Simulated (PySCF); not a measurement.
# ClH₈PSi₃: core binding energies at several levels of theory, part 3 of 4

PySCF 2.14.0. Atoms count from 0. Earlier steps stand in the parts before.

## (7) Core-electron binding energies: HF, X2C

The job: settings as JSON, then the geometry in Å.

```
{"job": {"kind": "xps", "xc": "HF"}, "charge": 0, "multiplicity": 1}
Si    -1.579347     1.001669    -0.762792
Si     0.026065     0.039505     0.643880
Si     2.207181     0.156159    -0.203869
P     -0.438851    -2.122903     1.151555
Cl    -0.009205     1.122969     2.434605
H     -1.606702     0.250529    -2.056731
H     -2.920140     0.901053    -0.110154
H     -1.260542     2.437102    -1.030717
H      3.171595    -0.416600     0.781961
H      2.283247    -0.622618    -1.479629
H      2.554093     1.583358    -0.478360
H     -1.836594    -1.882934     1.333493
H     -0.585831    -2.464054    -0.231545
```

Level: delta-SCF UKS HF, pcX-2 on the ionised atom, pcseg-1 elsewhere, spin-free X2C.

Output:

```text
ground state, core basis on atom 0 (Si), 172 functions
  cycle   1  E = -1675.26635002  |g| = 4.07e-01
  cycle   2  E = -1675.33935178  |g| = 1.70e-01
  cycle   3  E = -1675.35074471  |g| = 5.03e-02
  cycle   4  E = -1675.35238465  |g| = 7.47e-03
  cycle   5  E = -1675.35242456  |g| = 1.98e-03
  cycle   6  E = -1675.35242774  |g| = 5.96e-04
  cycle   7  E = -1675.35242802  |g| = 1.47e-04
  E(ground) = -1675.35242802 Eh
hole in Si 1s of atom 0
  cycle   1  E = -1606.39922947  |g| = 4.32e+00
  cycle   2  E = -1607.35675983  |g| = 1.02e+00
  cycle   3  E = -1607.46424281  |g| = 8.58e-02
  cycle   4  E = -1607.46663813  |g| = 1.77e-02
  cycle   5  E = -1607.46685656  |g| = 5.56e-03
  cycle   6  E = -1607.46690391  |g| = 2.69e-03
  cycle   7  E = -1607.46691962  |g| = 1.53e-03
  cycle   8  E = -1607.46692677  |g| = 7.40e-04
  cycle   9  E = -1607.46692872  |g| = 2.60e-04
  E(ion) = -1607.46692872 Eh   <S^2> = 0.7553   hole on atom = 1.000   binding energy = 1847.259 eV
hole in Si 2p of atom 0
  cycle   1  E = -1671.10990224  |g| = 1.20e+00
  cycle   2  E = -1671.40965556  |g| = 4.08e-01
  cycle   3  E = -1671.44331584  |g| = 3.20e-02
  cycle   4  E = -1671.44410239  |g| = 1.35e-02
  cycle   5  E = -1671.44429797  |g| = 6.15e-03
  cycle   6  E = -1671.44438400  |g| = 2.99e-03
  cycle   7  E = -1671.44440789  |g| = 1.48e-03
  cycle   8  E = -1671.44441491  |g| = 6.14e-04
  cycle   9  E = -1671.44441609  |g| = 2.26e-04
  E(ion) = -1671.44441609 Eh   <S^2> = 0.7639   hole on atom = 1.002   binding energy = 106.342 eV
  2p3/2 = 106.140 eV   2p1/2 = 106.734 eV
ground state, core basis on atom 1 (Si), 172 functions
  cycle   1  E = -1675.35683799  |g| = 7.33e-02
  cycle   2  E = -1675.35704288  |g| = 6.99e-03
  cycle   3  E = -1675.35705391  |g| = 2.35e-03
  cycle   4  E = -1675.35705592  |g| = 6.76e-04
  cycle   5  E = -1675.35705618  |g| = 1.47e-04
  E(ground) = -1675.35705618 Eh
hole in Si 1s of atom 1
  cycle   1  E = -1606.36692518  |g| = 4.32e+00
  cycle   2  E = -1607.25552462  |g| = 1.11e+00
  cycle   3  E = -1607.43689228  |g| = 1.87e-01
  cycle   4  E = -1607.45496026  |g| = 5.19e-02
  cycle   5  E = -1607.45667796  |g| = 6.96e-03
  cycle   6  E = -1607.45676353  |g| = 2.69e-03
  cycle   7  E = -1607.45678204  |g| = 1.60e-03
  cycle   8  E = -1607.45679086  |g| = 9.06e-04
  cycle   9  E = -1607.45679467  |g| = 3.97e-04
  E(ion) = -1607.45679467 Eh   <S^2> = 0.7560   hole on atom = 1.000   binding energy = 1847.660 eV
hole in Si 2p of atom 1
  cycle   1  E = -1671.08051052  |g| = 1.22e+00
  cycle   2  E = -1671.34181889  |g| = 5.17e-01
  cycle   3  E = -1671.43105678  |g| = 7.12e-02
  cycle   4  E = -1671.43449698  |g| = 2.16e-02
  cycle   5  E = -1671.43496350  |g| = 6.98e-03
  cycle   6  E = -1671.43508870  |g| = 3.69e-03
  cycle   7  E = -1671.43513094  |g| = 2.04e-03
  cycle   8  E = -1671.43514787  |g| = 7.42e-04
  cycle   9  E = -1671.43514982  |g| = 2.93e-04
  E(ion) = -1671.43514982 Eh   <S^2> = 0.7651   hole on atom = 1.002   binding energy = 106.721 eV
  2p3/2 = 106.505 eV   2p1/2 = 107.098 eV
ground state, core basis on atom 3 (P), 172 functions
  cycle   1  E = -1675.38291116  |g| = 8.38e-02
  cycle   2  E = -1675.38307639  |g| = 6.99e-03
  cycle   3  E = -1675.38308591  |g| = 1.79e-03
  cycle   4  E = -1675.38308721  |g| = 6.32e-04
  cycle   5  E = -1675.38308753  |g| = 1.64e-04
  E(ground) = -1675.38308753 Eh
hole in P 1s of atom 3
  cycle   1  E = -1595.20878570  |g| = 4.68e+00
  cycle   2  E = -1596.20317150  |g| = 1.08e+00
  cycle   3  E = -1596.33329170  |g| = 1.10e-01
  cycle   4  E = -1596.33712533  |g| = 2.00e-02
  cycle   5  E = -1596.33735400  |g| = 5.00e-03
  cycle   6  E = -1596.33739704  |g| = 2.49e-03
  cycle   7  E = -1596.33741307  |g| = 1.38e-03
  cycle   8  E = -1596.33741971  |g| = 6.35e-04
  cycle   9  E = -1596.33742122  |g| = 1.75e-04
  E(ion) = -1596.33742122 Eh   <S^2> = 0.7553   hole on atom = 1.000   binding energy = 2150.942 eV
hole in P 2p of atom 3
  cycle   1  E = -1669.99377803  |g| = 1.34e+00
  cycle   2  E = -1670.32845349  |g| = 4.82e-01
  cycle   3  E = -1670.37712304  |g| = 2.99e-02
  cycle   4  E = -1670.37783019  |g| = 1.12e-02
  cycle   5  E = -1670.37797572  |g| = 5.19e-03
  cycle   6  E = -1670.37803705  |g| = 2.94e-03
  cycle   7  E = -1670.37805092  |g| = 2.50e-03
  cycle   8  E = -1670.37804839  |g| = 1.08e-03
  cycle   9  E = -1670.37805165  |g| = 4.70e-04
  E(ion) = -1670.37805165 Eh   <S^2> = 0.7608   hole on atom = 1.002   binding energy = 136.194 eV
  2p3/2 = 135.922 eV   2p1/2 = 136.773 eV
ground state, core basis on atom 4 (Cl), 172 functions
  cycle   1  E = -1675.47165623  |g| = 1.15e-01
  cycle   2  E = -1675.47186378  |g| = 9.67e-03
  cycle   3  E = -1675.47187588  |g| = 2.66e-03
  cycle   4  E = -1675.47187785  |g| = 7.86e-04
  cycle   5  E = -1675.47187822  |g| = 2.67e-04
  E(ground) = -1675.47187822 Eh
hole in Cl 1s of atom 4
  cycle   1  E = -1570.26827233  |g| = 5.42e+00
  cycle   2  E = -1571.37839728  |g| = 1.15e+00
  cycle   3  E = -1571.49914391  |g| = 1.06e-01
  cycle   4  E = -1571.50141230  |g| = 1.35e-02
  cycle   5  E = -1571.50149560  |g| = 3.03e-03
  cycle   6  E = -1571.50150635  |g| = 1.01e-03
  cycle   7  E = -1571.50150785  |g| = 3.44e-04
  E(ion) = -1571.50150785 Eh   <S^2> = 0.7526   hole on atom = 1.000   binding energy = 2829.178 eV
hole in Cl 2p of atom 4
  cycle   1  E = -1667.44934939  |g| = 1.63e+00
  cycle   2  E = -1667.86245553  |g| = 5.65e-01
  cycle   3  E = -1667.91365663  |g| = 2.86e-02
  cycle   4  E = -1667.91420590  |g| = 9.28e-03
  cycle   5  E = -1667.91429740  |g| = 3.86e-03
  cycle   6  E = -1667.91432022  |g| = 1.33e-03
  cycle   7  E = -1667.91432321  |g| = 4.74e-04
  E(ion) = -1667.91432321 Eh   <S^2> = 0.7582   hole on atom = 1.001   binding energy = 205.652 eV
  2p3/2 = 205.098 eV   2p1/2 = 206.704 eV
```

It took 59 s on 1 thread of Arm Neoverse V1, shared host; peak memory 0.69 GiB.

The holes in one table. −ε is the ground-state orbital energy:

| hole | stands for | environment | ΔSCF (eV; 2p as the shell's mean) | −ε (eV) | ⟨S²⟩ |
| --- | --- | --- | --- | --- | --- |
| Si1s on Si0 | Si0, Si2 | silicon bonded to Si, 3 H | 1847.26 | 1876.3 | 0.755 |
| Si2p on Si0 | Si0, Si2 | silicon bonded to Si, 3 H | 106.34 | 115.4 | 0.764 |
| Si1s on Si1 | Si1 | silicon bonded to Cl, P, 2 Si | 1847.66 | 1877.3 | 0.756 |
| Si2p on Si1 | Si1 | silicon bonded to Cl, P, 2 Si | 106.70 | 116.4 | 0.765 |
| P1s on P3 | P3 | phosphorus bonded to Si, 2 H | 2150.94 | 2181.7 | 0.755 |
| P2p on P3 | P3 | phosphorus bonded to Si, 2 H | 136.21 | 146.7 | 0.761 |
| Cl1s on Cl4 | Cl4 | chlorine bonded to Si | 2829.18 | 2862.7 | 0.753 |
| Cl2p on Cl4 | Cl4 | chlorine bonded to Si | 205.63 | 218.3 | 0.758 |

Each hole run stands for the others of its class of like atoms.

With the spin-orbit splitting: Si0 2p3/2 106.14, 2p1/2 106.73 eV; Si1 2p3/2 106.50, 2p1/2 107.10 eV; P3 2p3/2 135.92, 2p1/2 136.77 eV; Cl4 2p3/2 205.10, 2p1/2 206.70 eV. The table gives each 2p level as the mean over the whole 2p shell (two parts 2p3/2, one part 2p1/2), which differs a little from the single hole in the log.

## (8) X-ray photoelectron lines: SCAN, X2C

Same as in step 7 but for these lines:

```diff
@@ -1,2 +1,2 @@
-{"job": {"kind": "xps", "xc": "HF"}, "charge": 0, "multiplicity": 1}
+{"job": {"kind": "xps", "basis": "pcX-1"}, "charge": 0, "multiplicity": 1}
 Si    -1.579347     1.001669    -0.762792
```

Level: delta-SCF UKS SCAN, pcX-1 on the ionised atom, pcseg-1 elsewhere, spin-free X2C.

Output:

```text
ground state, core basis on atom 0 (Si), 152 functions
  cycle   1  E = -1678.59417795  |g| = 2.72e-01
  cycle   2  E = -1678.56997057  |g| = 3.77e-01
  cycle   3  E = -1678.61956279  |g| = 4.75e-02
  cycle   4  E = -1678.62035774  |g| = 1.85e-02
  cycle   5  E = -1678.62047901  |g| = 4.08e-03
  cycle   6  E = -1678.62048884  |g| = 1.24e-03
  cycle   7  E = -1678.62048814  |g| = 2.36e-04
  E(ground) = -1678.69925810 Eh
hole in Si 1s of atom 0
  cycle   1  E = -1609.68504253  |g| = 4.35e+00
  cycle   2  E = -1609.36434992  |g| = 2.23e+00
  cycle   3  E = -1609.93914911  |g| = 9.88e-01
  cycle   4  E = -1610.64867496  |g| = 3.71e-01
  cycle   5  E = -1610.74105760  |g| = 1.60e-01
  cycle   6  E = -1610.75843502  |g| = 4.76e-02
  cycle   7  E = -1610.75998061  |g| = 1.61e-02
  cycle   8  E = -1610.76017972  |g| = 3.00e-03
  cycle   9  E = -1610.76018378  |g| = 1.53e-03
  cycle  10  E = -1610.76018516  |g| = 2.63e-04
  E(ion) = -1610.84723210 Eh   <S^2> = 0.7524   hole on atom = 1.000   binding energy = 1846.348 eV
hole in Si 2p of atom 0
  cycle   1  E = -1674.34059799  |g| = 1.23e+00
  cycle   2  E = -1673.91136472  |g| = 1.24e+00
  cycle   3  E = -1674.55023755  |g| = 3.82e-01
  cycle   4  E = -1674.66457848  |g| = 1.32e-01
  cycle   5  E = -1674.67593739  |g| = 5.32e-02
  cycle   6  E = -1674.67800009  |g| = 1.27e-02
  cycle   7  E = -1674.67811748  |g| = 3.74e-03
  cycle   8  E = -1674.67812846  |g| = 1.17e-03
  cycle   9  E = -1674.67812935  |g| = 4.19e-04
  E(ion) = -1674.76838852 Eh   <S^2> = 0.7520   hole on atom = 1.002   binding energy = 106.964 eV
  2p3/2 = 106.762 eV   2p1/2 = 107.382 eV
ground state, core basis on atom 1 (Si), 152 functions
  cycle   1  E = -1678.62065562  |g| = 1.81e-01
  cycle   2  E = -1678.62076055  |g| = 3.46e-02
  cycle   3  E = -1678.62081510  |g| = 2.71e-02
  cycle   4  E = -1678.62111347  |g| = 6.52e-03
  cycle   5  E = -1678.62112647  |g| = 1.76e-03
  cycle   6  E = -1678.62113127  |g| = 2.85e-04
  E(ground) = -1678.69873436 Eh
hole in Si 1s of atom 1
  cycle   1  E = -1609.64991715  |g| = 4.35e+00
  cycle   2  E = -1609.07801590  |g| = 2.41e+00
  cycle   3  E = -1609.49932699  |g| = 1.25e+00
  cycle   4  E = -1610.62035330  |g| = 4.16e-01
  cycle   5  E = -1610.73583877  |g| = 9.07e-02
  cycle   6  E = -1610.73940350  |g| = 5.32e-02
  cycle   7  E = -1610.74167635  |g| = 9.41e-03
  cycle   8  E = -1610.74173841  |g| = 2.98e-03
  cycle   9  E = -1610.74174529  |g| = 1.47e-03
  cycle  10  E = -1610.74174622  |g| = 4.22e-04
  E(ion) = -1610.82594249 Eh   <S^2> = 0.7528   hole on atom = 1.000   binding energy = 1846.913 eV
hole in Si 2p of atom 1
  cycle   1  E = -1674.30693407  |g| = 1.25e+00
  cycle   2  E = -1673.63389635  |g| = 1.48e+00
  cycle   3  E = -1674.51619532  |g| = 4.40e-01
  cycle   4  E = -1674.64796776  |g| = 1.31e-01
  cycle   5  E = -1674.65851153  |g| = 4.36e-02
  cycle   6  E = -1674.66010209  |g| = 8.00e-03
  cycle   7  E = -1674.66014157  |g| = 2.82e-03
  cycle   8  E = -1674.66014703  |g| = 7.47e-04
  cycle   9  E = -1674.66014766  |g| = 4.09e-04
  E(ion) = -1674.74714406 Eh   <S^2> = 0.7521   hole on atom = 1.002   binding energy = 107.528 eV
  2p3/2 = 107.257 eV   2p1/2 = 107.882 eV
ground state, core basis on atom 3 (P), 152 functions
  cycle   1  E = -1678.63884671  |g| = 2.16e-01
  cycle   2  E = -1678.63795067  |g| = 6.85e-02
  cycle   3  E = -1678.63698203  |g| = 8.77e-02
  cycle   4  E = -1678.63973165  |g| = 4.48e-03
  cycle   5  E = -1678.63973581  |g| = 2.59e-03
  cycle   6  E = -1678.63974120  |g| = 3.09e-04
  E(ground) = -1678.72973830 Eh
hole in P 1s of atom 3
  cycle   1  E = -1598.46873018  |g| = 4.71e+00
  cycle   2  E = -1597.18771665  |g| = 2.43e+00
  cycle   3  E = -1593.83118101  |g| = 2.21e+00
  cycle   4  E = -1599.56582278  |g| = 3.00e-01
  cycle   5  E = -1599.50998713  |g| = 4.11e-01
  cycle   6  E = -1599.62732290  |g| = 4.16e-02
  cycle   7  E = -1599.62829041  |g| = 1.85e-02
  cycle   8  E = -1599.62852529  |g| = 3.86e-03
  cycle   9  E = -1599.62853683  |g| = 1.20e-03
  cycle  10  E = -1599.62853771  |g| = 3.33e-04
  E(ion) = -1599.71937131 Eh   <S^2> = 0.7520   hole on atom = 1.000   binding energy = 2149.982 eV
hole in P 2p of atom 3
  cycle   1  E = -1673.20408296  |g| = 1.38e+00
  cycle   2  E = -1672.02997742  |g| = 1.59e+00
  cycle   3  E = -1673.33595528  |g| = 5.48e-01
  cycle   4  E = -1673.59442133  |g| = 1.11e-01
  cycle   5  E = -1673.60028361  |g| = 5.33e-02
  cycle   6  E = -1673.60232964  |g| = 2.06e-02
  cycle   7  E = -1673.60263377  |g| = 6.36e-03
  cycle   8  E = -1673.60265826  |g| = 2.88e-03
  cycle   9  E = -1673.60266516  |g| = 1.09e-03
  cycle  10  E = -1673.60266556  |g| = 4.30e-04
  E(ion) = -1673.70330652 Eh   <S^2> = 0.7536   hole on atom = 1.002   binding energy = 136.776 eV
  2p3/2 = 136.546 eV   2p1/2 = 137.433 eV
ground state, core basis on atom 4 (Cl), 152 functions
  cycle   1  E = -1678.70390093  |g| = 3.17e-01
  cycle   2  E = -1678.70329732  |g| = 6.75e-02
  cycle   3  E = -1678.70252641  |g| = 7.69e-02
  cycle   4  E = -1678.70494220  |g| = 7.17e-03
  cycle   5  E = -1678.70495111  |g| = 2.43e-03
  cycle   6  E = -1678.70495350  |g| = 5.57e-04
  cycle   7  E = -1678.70495445  |g| = 1.28e-04
  E(ground) = -1678.81007259 Eh
hole in Cl 1s of atom 4
  cycle   1  E = -1573.50443536  |g| = 5.47e+00
  cycle   2  E = -1574.06362342  |g| = 2.09e+00
  cycle   3  E = -1574.51217173  |g| = 6.81e-01
  cycle   4  E = -1574.71309783  |g| = 2.48e-01
  cycle   5  E = -1574.75582652  |g| = 9.20e-02
  cycle   6  E = -1574.76137712  |g| = 2.98e-02
  cycle   7  E = -1574.76186638  |g| = 1.25e-02
  cycle   8  E = -1574.76200141  |g| = 2.14e-03
  cycle   9  E = -1574.76200238  |g| = 6.54e-04
  cycle  10  E = -1574.76200485  |g| = 1.60e-04
  E(ion) = -1574.87514854 Eh   <S^2> = 0.7522   hole on atom = 1.000   binding energy = 2828.213 eV
hole in Cl 2p of atom 4
  cycle   1  E = -1670.63853119  |g| = 1.70e+00
  cycle   2  E = -1670.68443778  |g| = 1.19e+00
  cycle   3  E = -1671.06490725  |g| = 2.41e-01
  cycle   4  E = -1671.09799819  |g| = 1.34e-01
  cycle   5  E = -1671.11205222  |g| = 3.33e-02
  cycle   6  E = -1671.11276579  |g| = 9.29e-03
  cycle   7  E = -1671.11283722  |g| = 2.07e-03
  cycle   8  E = -1671.11284033  |g| = 6.99e-04
  cycle   9  E = -1671.11283999  |g| = 1.66e-04
  E(ion) = -1671.22791010 Eh   <S^2> = 0.7517   hole on atom = 1.001   binding energy = 206.321 eV
  2p3/2 = 205.728 eV   2p1/2 = 207.370 eV
```

Run time: 49 s. Hardware: 1 thread of Arm Neoverse V1, shared host; peak memory 0.5 GiB.

The holes in one table. −ε is the ground-state orbital energy:

```csv
hole,stands for,environment,ΔSCF (eV; 2p as the shell's mean),−ε (eV),⟨S²⟩
Si1s on Si0,"Si0, Si2","silicon bonded to Si, 3 H",1846.35,1793.6,0.752
Si2p on Si0,"Si0, Si2","silicon bonded to Si, 3 H",106.97,96.5,0.752
Si1s on Si1,Si1,"silicon bonded to Cl, P, 2 Si",1846.91,1794.6,0.753
Si2p on Si1,Si1,"silicon bonded to Cl, P, 2 Si",107.47,97.4,0.752
P1s on P3,P3,"phosphorus bonded to Si, 2 H",2149.98,2093.1,0.752
P2p on P3,P3,"phosphorus bonded to Si, 2 H",136.84,126.1,0.754
Cl1s on Cl4,Cl4,chlorine bonded to Si,2828.21,2763.7,0.752
Cl2p on Cl4,Cl4,chlorine bonded to Si,206.28,193.5,0.752
```

Each hole run stands for the others of its class of like atoms.

With the spin-orbit splitting: Si0 2p3/2 106.76, 2p1/2 107.38 eV; Si1 2p3/2 107.26, 2p1/2 107.88 eV; P3 2p3/2 136.55, 2p1/2 137.43 eV; Cl4 2p3/2 205.73, 2p1/2 207.37 eV. The table gives each 2p level as the mean over the whole 2p shell (two parts 2p3/2, one part 2p1/2), which differs a little from the single hole in the log.

[end of part 3 of 4]
